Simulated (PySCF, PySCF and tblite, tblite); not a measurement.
**C₅H₇FSi: a path driven as a shift of bonds, and NMR exchange**

One table from this session's results is given with a row withheld; the runs are named, their logs left out.

Programs: PySCF 2.14.0 with density-fitted response routines of our own, and tblite 0.8.0. All values are computed, except where a source is named. Atoms count from 0 throughout.

### The molecule as given

14 atoms, charge 0, multiplicity 1; geometry from: force field or distance geometry start.

Bonds of the start (Å): C2–C3 1.51, C2–C6 1.52, C2–H9 1.09, C3–C4 1.35, C3–H10 1.09, C4–C5 1.44, C4–H11 1.08, C5–C6 1.35, C5–H12 1.08, C6–H13 1.08, F0–Si1 1.60, Si1–C2 1.87, Si1–H7 1.50, Si1–H8 1.50.

Set-up of the first run:

What the job is given:

```
{"job": {"xc": "GFN2-xTB", "basis": "xTB", "kind": "relax"}, "charge": 0, "multiplicity": 1}
F      1.828800     2.523800    -0.311800
Si     1.754600     0.988300     0.123500
C      0.293500     0.173900    -0.714300
C      0.087400    -1.287800    -0.420200
C     -1.146500    -1.505800     0.079100
C     -1.863300    -0.256800     0.125500
C     -1.069500     0.734800    -0.324500
H      1.661700     0.922300     1.620400
H      3.031000     0.321500    -0.285200
H      0.405500     0.295900    -1.796500
H      0.823700    -2.068900    -0.581800
H     -1.569200    -2.458400     0.365000
H     -2.883000    -0.153100     0.479300
H     -1.355400     1.769800    -0.407800
```

Run with:

```console
OMP_NUM_THREADS=1 python ens_run.py task.json out
```

The driver reads the study from task.json and runs its stages one after another.

Steps of the session up to this table: GFN2-xTB relaxation, start minimum; Relaxed scan, to the middle; Relaxed scan, from the middle, back; Relaxed scan, from the middle, on; Nudged elastic band, leg 1; Saddle search, leg 1; DFT refinement, start: B3LYP-D3(BJ)/def2-SVP; Shieldings, start: PBE/pcSseg-1 in chloroform; Shieldings, saddle of leg 1: PBE/pcSseg-1 in chloroform; Barriers, rates and exchange; Shieldings, start: PBE0/IGLO-II; Single-point energy, saddle of leg 1: PBE0/IGLO-II; Second level: PBE0/IGLO-II + D3(BJ).

One of the session's tables, all rows but one given; the rest of the session is left out.

Barriers by level (kcal/mol; entropies in cal/(mol K)). Zero-point and thermal terms come from xTB in every row. ΔG‡ leaves symmetry out; the rate counts equivalent paths (a factor of 2); effective ΔG‡, where given, is the barrier that would give that rate by Eyring's equation alone:

| level | ΔE‡ | with zero-point | ΔH‡ | ΔG‡ (298 K) | k at 298 K (1/s) |
| --- | --- | --- | --- | --- | --- |
| GFN2-xTB | 9.95 | 9.87 | 9.38 | 10.52 | 2.4e+05 |
| B3LYP-D3(BJ)/def2-SVP | 11.83 | 11.76 | 11.26 | 12.40 | 1e+04 |
| PBE/pcSseg-1 + D3(BJ), IEF-PCM chloroform | ? | ? | ? | ? | ? |
| PBE0/IGLO-II + D3(BJ) | 10.28 | 10.20 | 9.70 | 10.85 | 1.4e+05 |

Q: Estimate the row for PBE/pcSseg-1 + D3(BJ), IEF-PCM chloroform from the others.

**Answer.** ΔE‡: 8.71; with zero-point: 8.63; ΔH‡: 8.14; ΔG‡ (298 K): 9.28; k at 298 K (1/s): 2e+06. In the column «ΔE‡» it is the lowest.

Cost (inputs of 14 atoms), wall time on one thread of Arm Neoverse V1: PBE/pcSseg-1 NMR shielding in PySCF (2 runs), 15 s each; PBE0/IGLO-II NMR shielding in PySCF, 23 s. The times give a sense of scale, and aren't a controlled comparison. The hosts were shared with other jobs.
